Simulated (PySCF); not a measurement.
# C2H6AlBrO: core binding energies at several levels of theory, part 2 of 3

PySCF 2.14.0. Atoms count from 0.

## Step 6: X-ray photoelectron lines: PBE, X2C

Job settings and geometry (Å):

```
{"job": {"kind": "xps", "xc": "PBE"}, "charge": 0, "multiplicity": 1}
C      2.263291    -0.040941    -0.053299
O      0.902095    -0.319881    -0.044849
Al    -0.567938     0.397032     0.375864
C     -2.248553    -0.523992     0.132770
Br    -0.505018     2.494653     1.225441
H      2.475633     1.034197    -0.197931
H      2.758202    -0.598253    -0.866559
H      2.741711    -0.347117     0.894108
H     -2.588842    -0.961516     1.085943
H     -3.031674     0.176265    -0.197781
H     -2.162937    -1.337619    -0.602535
```

Level: delta-SCF UKS PBE, pcX-2 on the ionised atom, pcseg-1 elsewhere, spin-free X2C.

What it wrote:

```text
ground state, core basis on atom 0 (C), 148 functions
  cycle   1  E = -2995.83150721  |g| = 8.78e-01
  cycle   2  E = -2994.75754932  |g| = 2.31e+00
  cycle   3  E = -2995.96481818  |g| = 3.87e-01
  cycle   4  E = -2996.00158711  |g| = 1.30e-01
  cycle   5  E = -2996.00550681  |g| = 3.79e-02
  cycle   6  E = -2996.00590406  |g| = 1.05e-02
  cycle   7  E = -2996.00593348  |g| = 3.76e-03
  cycle   8  E = -2996.00593710  |g| = 7.10e-04
  cycle   9  E = -2996.00593723  |g| = 1.47e-04
  E(ground) = -2996.00756693 Eh
hole in C 1s of atom 0
  cycle   1  E = -2984.75580211  |g| = 1.51e+00
  cycle   2  E = -2981.63648220  |g| = 2.68e+00
  cycle   3  E = -2984.64412595  |g| = 1.17e+00
  cycle   4  E = -2985.18445287  |g| = 5.58e-01
  cycle   5  E = -2985.28769522  |g| = 1.63e-01
  cycle   6  E = -2985.29792730  |g| = 5.34e-02
  cycle   7  E = -2985.29950576  |g| = 1.36e-02
  cycle   8  E = -2985.29962026  |g| = 3.01e-03
  cycle   9  E = -2985.29962889  |g| = 7.49e-04
  cycle  10  E = -2985.29963006  |g| = 5.13e-04
  cycle  11  E = -2985.29963187  |g| = 1.70e-04
  E(ion) = -2985.30128194 Eh   <S^2> = 0.7615   hole on atom = 1.000   binding energy = 291.333 eV
ground state, core basis on atom 1 (O), 148 functions
  cycle   1  E = -2996.03603256  |g| = 1.16e-01
  cycle   2  E = -2996.03489957  |g| = 8.87e-02
  cycle   3  E = -2996.03469628  |g| = 9.56e-02
  cycle   4  E = -2996.03630558  |g| = 6.00e-03
  cycle   5  E = -2996.03631111  |g| = 1.33e-03
  cycle   6  E = -2996.03631302  |g| = 2.31e-04
  E(ground) = -2996.03822598 Eh
hole in O 1s of atom 1
  cycle   1  E = -2975.48114209  |g| = 2.26e+00
  cycle   2  E = -2973.52628424  |g| = 2.84e+00
  cycle   3  E = -2976.04490632  |g| = 6.76e-01
  cycle   4  E = -2976.20613769  |g| = 4.22e-01
  cycle   5  E = -2976.30696527  |g| = 1.14e-01
  cycle   6  E = -2976.31344936  |g| = 4.56e-02
  cycle   7  E = -2976.31471992  |g| = 1.07e-02
  cycle   8  E = -2976.31476744  |g| = 4.90e-03
  cycle   9  E = -2976.31478032  |g| = 9.70e-04
  cycle  10  E = -2976.31478002  |g| = 2.27e-04
  E(ion) = -2976.31677798 Eh   <S^2> = 0.7565   hole on atom = 1.000   binding energy = 536.648 eV
ground state, core basis on atom 2 (Al), 159 functions
  cycle   1  E = -2996.05305508  |g| = 2.33e-01
  cycle   2  E = -2996.05119701  |g| = 1.18e-01
  cycle   3  E = -2996.04798603  |g| = 1.72e-01
  cycle   4  E = -2996.05366435  |g| = 1.94e-02
  cycle   5  E = -2996.05374116  |g| = 3.80e-03
  cycle   6  E = -2996.05374244  |g| = 4.08e-04
  E(ground) = -2996.05743899 Eh
hole in Al 1s of atom 2
  cycle   1  E = -2937.53298125  |g| = 4.05e+00
  cycle   2  E = -2936.77585125  |g| = 2.53e+00
  cycle   3  E = -2937.68979822  |g| = 1.11e+00
  cycle   4  E = -2938.40693324  |g| = 5.73e-01
  cycle   5  E = -2938.47360239  |g| = 4.20e-01
  cycle   6  E = -2938.55807267  |g| = 8.57e-02
  cycle   7  E = -2938.56092875  |g| = 3.61e-02
  cycle   8  E = -2938.56179248  |g| = 1.20e-02
  cycle   9  E = -2938.56186756  |g| = 2.18e-03
  cycle  10  E = -2938.56187260  |g| = 5.70e-04
  cycle  11  E = -2938.56187147  |g| = 1.48e-04
  E(ion) = -2938.56557043 Eh   <S^2> = 0.7517   hole on atom = 1.000   binding energy = 1564.433 eV
hole in Al 2p of atom 2
  cycle   1  E = -2992.81086431  |g| = 1.09e+00
  cycle   2  E = -2992.18805733  |g| = 1.40e+00
  cycle   3  E = -2992.93262080  |g| = 4.85e-01
  cycle   4  E = -2993.08013281  |g| = 1.75e-01
  cycle   5  E = -2993.08011768  |g| = 1.61e-01
  cycle   6  E = -2993.09269582  |g| = 3.14e-02
  cycle   7  E = -2993.09318177  |g| = 1.13e-02
  cycle   8  E = -2993.09326179  |g| = 2.34e-03
  cycle   9  E = -2993.09326282  |g| = 4.94e-04
  E(ion) = -2993.09693380 Eh   <S^2> = 0.7536   hole on atom = 1.003   binding energy = 80.559 eV
  2p3/2 = 80.275 eV   2p1/2 = 80.736 eV
ground state, core basis on atom 3 (C), 148 functions
  cycle   1  E = -2996.00539808  |g| = 7.64e-02
  cycle   2  E = -2996.00496857  |g| = 5.31e-02
  cycle   3  E = -2996.00495940  |g| = 5.66e-02
  cycle   4  E = -2996.00558028  |g| = 1.02e-02
  cycle   5  E = -2996.00561435  |g| = 1.41e-03
  cycle   6  E = -2996.00561222  |g| = 4.32e-04
  E(ground) = -2996.00745811 Eh
hole in C 1s of atom 3
  cycle   1  E = -2984.80774335  |g| = 1.52e+00
  cycle   2  E = -2983.89676902  |g| = 1.97e+00
  cycle   3  E = -2985.30362750  |g| = 3.70e-01
  cycle   4  E = -2985.32135208  |g| = 3.20e-01
  cycle   5  E = -2985.36915382  |g| = 9.07e-02
  cycle   6  E = -2985.37175810  |g| = 3.90e-02
  cycle   7  E = -2985.37264302  |g| = 4.48e-03
  cycle   8  E = -2985.37265751  |g| = 1.19e-03
  cycle   9  E = -2985.37265803  |g| = 3.33e-04
  E(ion) = -2985.37438796 Eh   <S^2> = 0.7604   hole on atom = 1.000   binding energy = 289.341 eV
```

Run time: 20 s. Hardware: 1 thread of Arm Neoverse V1, shared host; peak memory 0.5 GiB.

The holes in one table. −ε is the ground-state orbital energy:

```
       hole  stands for                   environment  ΔSCF (eV; 2p as the shell's mean)  −ε (eV)   ⟨S²⟩
  C1s on C0          C0     methyl carbon bonded to O                             291.33    270.3  0.761
  O1s on O1          O1        oxygen bonded to C, Al                             536.65    510.3  0.756
Al1s on Al2         Al2  aluminium bonded to C, Br, O                            1564.43   1509.9  0.752
Al2p on Al2         Al2  aluminium bonded to C, Br, O                              80.43     69.2  0.754
  C1s on C3          C3    methyl carbon bonded to Al                             289.34    268.8  0.760
```

With the spin-orbit splitting: Al2 2p3/2 80.28, 2p1/2 80.74 eV. The table gives each 2p level as the mean over the whole 2p shell (two parts 2p3/2, one part 2p1/2), which differs a little from the single hole in the log.

## Step 7: X-ray photoelectron lines: HF, X2C

Settings changed since step 6:

```diff
@@ -1,2 +1,2 @@
-{"job": {"kind": "xps", "xc": "PBE"}, "charge": 0, "multiplicity": 1}
+{"job": {"kind": "xps", "xc": "HF"}, "charge": 0, "multiplicity": 1}
 C      2.263291    -0.040941    -0.053299
```

Level: delta-SCF UKS HF, pcX-2 on the ionised atom, pcseg-1 elsewhere, spin-free X2C.

What it wrote:

```text
ground state, core basis on atom 0 (C), 148 functions
  cycle   1  E = -2993.38069594  |g| = 5.75e-01
  cycle   2  E = -2993.44482406  |g| = 3.45e-01
  cycle   3  E = -2993.46742075  |g| = 5.97e-02
  cycle   4  E = -2993.46859780  |g| = 1.54e-02
  cycle   5  E = -2993.46868406  |g| = 2.87e-03
  cycle   6  E = -2993.46869020  |g| = 7.74e-04
  cycle   7  E = -2993.46869064  |g| = 2.76e-04
  E(ground) = -2993.46869064 Eh
hole in C 1s of atom 0
  cycle   1  E = -2982.18748988  |g| = 1.48e+00
  cycle   2  E = -2982.54616710  |g| = 7.44e-01
  cycle   3  E = -2982.72027842  |g| = 1.16e-01
  cycle   4  E = -2982.72549668  |g| = 3.61e-02
  cycle   5  E = -2982.72641258  |g| = 1.88e-02
  cycle   6  E = -2982.75383015  |g| = 3.96e-01
  cycle   7  E = -2982.75039459  |g| = 3.51e-01
  cycle   8  E = -2982.74685265  |g| = 2.94e-01
  cycle   9  E = -2982.71373794  |g| = 3.15e-01
  cycle  10  E = -2982.72043962  |g| = 2.40e-01
  cycle  11  E = -2982.72481534  |g| = 1.21e-01
  cycle  12  E = -2982.72549755  |g| = 7.81e-02
  cycle  13  E = -2982.72654443  |g| = 7.62e-02
  cycle  14  E = -2982.72885081  |g| = 1.06e-01
  cycle  15  E = -2982.72778266  |g| = 9.67e-02
  cycle  16  E = -2982.72733034  |g| = 8.20e-02
  cycle  17  E = -2982.72672311  |g| = 5.86e-02
  cycle  18  E = -2982.72670699  |g| = 4.12e-02
  cycle  19  E = -2982.72667841  |g| = 4.32e-02
  cycle  20  E = -2982.72631174  |g| = 5.69e-02
  cycle  21  E = -2982.72659945  |g| = 4.58e-02
  cycle  22  E = -2982.72652178  |g| = 4.88e-02
  cycle  23  E = -2982.72706048  |g| = 3.31e-02
  cycle  24  E = -2982.72704696  |g| = 2.23e-02
  cycle  25  E = -2982.72704146  |g| = 2.22e-02
  cycle  26  E = -2982.72707075  |g| = 1.93e-02
  cycle  27  E = -2982.72768526  |g| = 1.36e-02
  cycle  28  E = -2982.72717632  |g| = 5.89e-04
  cycle  29  E = -2982.72721934  |g| = 2.63e-03
  cycle  30  E = -2982.72717824  |g| = 1.71e-03
  cycle  31  E = -2982.72717357  |g| = 6.67e-04
  cycle  32  E = -2982.72717375  |g| = 2.10e-04
  E(ion) = -2982.72717375 Eh   <S^2> = 0.7925   hole on atom = 1.000   binding energy = 292.292 eV
ground state, core basis on atom 1 (O), 148 functions
  cycle   1  E = -2993.50335650  |g| = 3.82e-02
  cycle   2  E = -2993.50350328  |g| = 9.13e-03
  cycle   3  E = -2993.50351559  |g| = 5.34e-03
  cycle   4  E = -2993.50352028  |g| = 5.90e-04
  cycle   5  E = -2993.50352045  |g| = 2.13e-04
  E(ground) = -2993.50352045 Eh
hole in O 1s of atom 1
  cycle   1  E = -2972.95110067  |g| = 2.21e+00
  cycle   2  E = -2973.48037643  |g| = 1.17e+00
  cycle   3  E = -2973.77096212  |g| = 1.00e-01
  cycle   4  E = -2973.77390082  |g| = 2.04e-02
  cycle   5  E = -2973.77424543  |g| = 1.04e-02
  cycle   6  E = -2973.77436111  |g| = 3.50e-03
  cycle   7  E = -2973.77437630  |g| = 9.61e-04
  cycle   8  E = -2973.77437733  |g| = 3.18e-04
  E(ion) = -2973.77437733 Eh   <S^2> = 0.7684   hole on atom = 1.000   binding energy = 536.857 eV
ground state, core basis on atom 2 (Al), 159 functions
  cycle   1  E = -2993.52160577  |g| = 7.32e-02
  cycle   2  E = -2993.52196443  |g| = 2.70e-02
  cycle   3  E = -2993.52207095  |g| = 1.04e-02
  cycle   4  E = -2993.52209133  |g| = 6.71e-04
  cycle   5  E = -2993.52209154  |g| = 2.06e-04
  E(ground) = -2993.52209154 Eh
hole in Al 1s of atom 2
  cycle   1  E = -2934.90359878  |g| = 3.96e+00
  cycle   2  E = -2935.77764664  |g| = 9.80e-01
  cycle   3  E = -2935.88196325  |g| = 1.19e-01
  cycle   4  E = -2935.88748572  |g| = 4.61e-02
  cycle   5  E = -2935.88852159  |g| = 9.63e-03
  cycle   6  E = -2935.88858703  |g| = 4.29e-03
  cycle   7  E = -2935.88860717  |g| = 1.33e-03
  cycle   8  E = -2935.88861161  |g| = 6.60e-04
  cycle   9  E = -2935.88861293  |g| = 3.20e-04
  E(ion) = -2935.88861293 Eh   <S^2> = 0.7540   hole on atom = 1.000   binding energy = 1568.287 eV
hole in Al 2p of atom 2
  cycle   1  E = -2990.29925841  |g| = 1.07e+00
  cycle   2  E = -2990.52915295  |g| = 3.76e-01
  cycle   3  E = -2990.56309066  |g| = 5.48e-02
  cycle   4  E = -2990.56455362  |g| = 2.06e-02
  cycle   5  E = -2990.56484086  |g| = 7.20e-03
  cycle   6  E = -2990.56489176  |g| = 3.74e-03
  cycle   7  E = -2990.56491188  |g| = 1.51e-03
  cycle   8  E = -2990.56491764  |g| = 7.13e-04
  cycle   9  E = -2990.56491913  |g| = 2.93e-04
  E(ion) = -2990.56491913 Eh   <S^2> = 0.7568   hole on atom = 1.003   binding energy = 80.469 eV
  2p3/2 = 80.379 eV   2p1/2 = 80.785 eV
ground state, core basis on atom 3 (C), 148 functions
  cycle   1  E = -2993.46868575  |g| = 2.58e-02
  cycle   2  E = -2993.46876238  |g| = 4.84e-03
  cycle   3  E = -2993.46876770  |g| = 2.73e-03
  cycle   4  E = -2993.46876928  |g| = 4.86e-04
  E(ground) = -2993.46876928 Eh
hole in C 1s of atom 3
  cycle   1  E = -2982.25387478  |g| = 1.49e+00
  cycle   2  E = -2982.62197590  |g| = 7.53e-01
  cycle   3  E = -2982.80779468  |g| = 9.37e-02
  cycle   4  E = -2982.81157202  |g| = 2.01e-02
  cycle   5  E = -2982.81212862  |g| = 1.30e-02
  cycle   6  E = -2982.81240486  |g| = 7.20e-03
  cycle   7  E = -2982.81250977  |g| = 2.22e-03
  cycle   8  E = -2982.81252009  |g| = 6.73e-04
  cycle   9  E = -2982.81252076  |g| = 2.14e-04
  E(ion) = -2982.81252076 Eh   <S^2> = 0.7835   hole on atom = 1.000   binding energy = 289.971 eV
```

It took 38 s on 1 thread of Arm Neoverse V1, shared host; peak memory 0.6 GiB.

Binding energies by hole, beside the orbital energy of the ground state; the difference holds orbital relaxation and, for a density functional, its self-interaction error:

```
       hole  stands for                   environment  ΔSCF (eV; 2p as the shell's mean)  −ε (eV)   ⟨S²⟩
  C1s on C0          C0     methyl carbon bonded to O                             292.29    307.0  0.793
  O1s on O1          O1        oxygen bonded to C, Al                             536.86    559.3  0.768
Al1s on Al2         Al2  aluminium bonded to C, Br, O                            1568.29   1595.1  0.754
Al2p on Al2         Al2  aluminium bonded to C, Br, O                              80.51     87.7  0.757
  C1s on C3          C3    methyl carbon bonded to Al                             289.97    305.2  0.784
```

With the spin-orbit splitting: Al2 2p3/2 80.38, 2p1/2 80.79 eV. The table gives each 2p level as the mean over the whole 2p shell (two parts 2p3/2, one part 2p1/2), which differs a little from the single hole in the log.

## Step 8: Core-electron binding energies: SCAN, X2C

Settings changed since step 7:

```diff
@@ -1,2 +1,2 @@
-{"job": {"kind": "xps", "xc": "HF"}, "charge": 0, "multiplicity": 1}
+{"job": {"kind": "xps", "basis": "pcX-1"}, "charge": 0, "multiplicity": 1}
 C      2.263291    -0.040941    -0.053299
```

Method: delta-SCF UKS SCAN, pcX-1 on the ionised atom, pcseg-1 elsewhere, spin-free X2C.

What it wrote:

```text
ground state, core basis on atom 0 (C), 127 functions
  cycle   1  E = -2996.44596028  |g| = 8.11e-01
  cycle   2  E = -2995.93843977  |g| = 1.72e+00
  cycle   3  E = -2996.57186576  |g| = 2.85e-01
  cycle   4  E = -2996.59161220  |g| = 7.07e-02
  cycle   5  E = -2996.59290106  |g| = 2.20e-02
  cycle   6  E = -2996.59303677  |g| = 4.68e-03
  cycle   7  E = -2996.59304214  |g| = 2.06e-03
  cycle   8  E = -2996.59304162  |g| = 3.92e-04
  E(ground) = -2996.77498359 Eh
hole in C 1s of atom 0
  cycle   1  E = -2985.30647473  |g| = 1.49e+00
  cycle   2  E = -2982.91694763  |g| = 2.37e+00
  cycle   3  E = -2985.40802137  |g| = 9.63e-01
  cycle   4  E = -2985.77038246  |g| = 4.63e-01
  cycle   5  E = -2985.84521659  |g| = 1.17e-01
  cycle   6  E = -2985.84986658  |g| = 3.88e-02
  cycle   7  E = -2985.85060163  |g| = 1.14e-02
  cycle   8  E = -2985.85068203  |g| = 3.55e-03
  cycle   9  E = -2985.85069213  |g| = 1.76e-03
  cycle  10  E = -2985.85069308  |g| = 1.06e-03
  cycle  11  E = -2985.85069307  |g| = 2.59e-04
  E(ion) = -2986.03240535 Eh   <S^2> = 0.7705   hole on atom = 1.000   binding energy = 292.320 eV
ground state, core basis on atom 1 (O), 127 functions
  cycle   1  E = -2996.59559900  |g| = 4.46e-02
  cycle   2  E = -2996.59508748  |g| = 6.20e-02
  cycle   3  E = -2996.59597910  |g| = 1.40e-02
  cycle   4  E = -2996.59600915  |g| = 6.40e-03
  cycle   5  E = -2996.59601639  |g| = 2.99e-04
  E(ground) = -2996.77570565 Eh
hole in O 1s of atom 1
  cycle   1  E = -2976.01335949  |g| = 2.22e+00
  cycle   2  E = -2975.49589558  |g| = 2.20e+00
  cycle   3  E = -2976.76227176  |g| = 4.26e-01
  cycle   4  E = -2976.80671355  |g| = 1.94e-01
  cycle   5  E = -2976.83191418  |g| = 4.54e-02
  cycle   6  E = -2976.83321708  |g| = 1.03e-02
  cycle   7  E = -2976.83326019  |g| = 5.76e-03
  cycle   8  E = -2976.83328073  |g| = 1.11e-03
  cycle   9  E = -2976.83328060  |g| = 3.95e-04
  E(ion) = -2977.01491570 Eh   <S^2> = 0.7613   hole on atom = 1.000   binding energy = 537.718 eV
ground state, core basis on atom 2 (Al), 139 functions
  cycle   1  E = -2996.66887413  |g| = 1.56e-01
  cycle   2  E = -2996.66862731  |g| = 6.29e-02
  cycle   3  E = -2996.66821457  |g| = 7.06e-02
  cycle   4  E = -2996.66912939  |g| = 1.34e-02
  cycle   5  E = -2996.66915612  |g| = 1.23e-03
  cycle   6  E = -2996.66915832  |g| = 1.22e-04
  E(ground) = -2996.81728905 Eh
hole in Al 1s of atom 2
  cycle   1  E = -2938.05980599  |g| = 3.97e+00
  cycle   2  E = -2937.89166789  |g| = 2.14e+00
  cycle   3  E = -2938.49432944  |g| = 9.05e-01
  cycle   4  E = -2938.98358076  |g| = 4.05e-01
  cycle   5  E = -2939.01953677  |g| = 2.80e-01
  cycle   6  E = -2939.05790949  |g| = 4.59e-02
  cycle   7  E = -2939.05878173  |g| = 1.76e-02
  cycle   8  E = -2939.05898788  |g| = 5.96e-03
  cycle   9  E = -2939.05900978  |g| = 1.23e-03
  cycle  10  E = -2939.05901060  |g| = 3.72e-04
  E(ion) = -2939.20870941 Eh   <S^2> = 0.7521   hole on atom = 1.000   binding energy = 1567.609 eV
hole in Al 2p of atom 2
  cycle   1  E = -2993.39557658  |g| = 1.07e+00
  cycle   2  E = -2993.09749742  |g| = 1.13e+00
  cycle   3  E = -2993.56248208  |g| = 4.01e-01
  cycle   4  E = -2993.66638716  |g| = 1.26e-01
  cycle   5  E = -2993.66622700  |g| = 1.14e-01
  cycle   6  E = -2993.67256783  |g| = 2.17e-02
  cycle   7  E = -2993.67276668  |g| = 9.10e-03
  cycle   8  E = -2993.67281842  |g| = 1.99e-03
  cycle   9  E = -2993.67282085  |g| = 3.54e-04
  E(ion) = -2993.82618615 Eh   <S^2> = 0.7536   hole on atom = 1.003   binding energy = 81.392 eV
  2p3/2 = 80.997 eV   2p1/2 = 81.520 eV
ground state, core basis on atom 3 (C), 127 functions
  cycle   1  E = -2996.59213617  |g| = 3.52e-02
  cycle   2  E = -2996.59189131  |g| = 4.45e-02
  cycle   3  E = -2996.59240173  |g| = 5.29e-03
  cycle   4  E = -2996.59240095  |g| = 4.75e-03
  cycle   5  E = -2996.59240913  |g| = 6.55e-04
  cycle   6  E = -2996.59240976  |g| = 2.05e-04
  E(ground) = -2996.77534824 Eh
hole in C 1s of atom 3
  cycle   1  E = -2985.36657281  |g| = 1.50e+00
  cycle   2  E = -2984.86809967  |g| = 1.67e+00
  cycle   3  E = -2985.88908488  |g| = 3.15e-01
  cycle   4  E = -2985.91868189  |g| = 1.60e-01
  cycle   5  E = -2985.93071624  |g| = 5.94e-02
  cycle   6  E = -2985.93177953  |g| = 2.59e-02
  cycle   7  E = -2985.93215363  |g| = 3.41e-03
  cycle   8  E = -2985.93216137  |g| = 1.18e-03
  cycle   9  E = -2985.93216310  |g| = 4.66e-04
  E(ion) = -2986.11272325 Eh   <S^2> = 0.7663   hole on atom = 1.000   binding energy = 290.145 eV
```

It took 24 s on 1 thread of Arm Neoverse V1, shared host; peak memory 0.51 GiB.

Binding energies by hole, beside the orbital energy of the ground state; the difference holds orbital relaxation and, for a density functional, its self-interaction error:

```
       hole  stands for                   environment  ΔSCF (eV; 2p as the shell's mean)  −ε (eV)   ⟨S²⟩
  C1s on C0          C0     methyl carbon bonded to O                             292.32    274.8  0.771
  O1s on O1          O1        oxygen bonded to C, Al                             537.72    516.0  0.761
Al1s on Al2         Al2  aluminium bonded to C, Br, O                            1567.61   1518.8  0.752
Al2p on Al2         Al2  aluminium bonded to C, Br, O                              81.17     71.3  0.754
  C1s on C3          C3    methyl carbon bonded to Al                             290.14    273.1  0.766
```

With the spin-orbit splitting: Al2 2p3/2 81.00, 2p1/2 81.52 eV. The table gives each 2p level as the mean over the whole 2p shell (two parts 2p3/2, one part 2p1/2), which differs a little from the single hole in the log.

(Continued in part 3 of 3.)
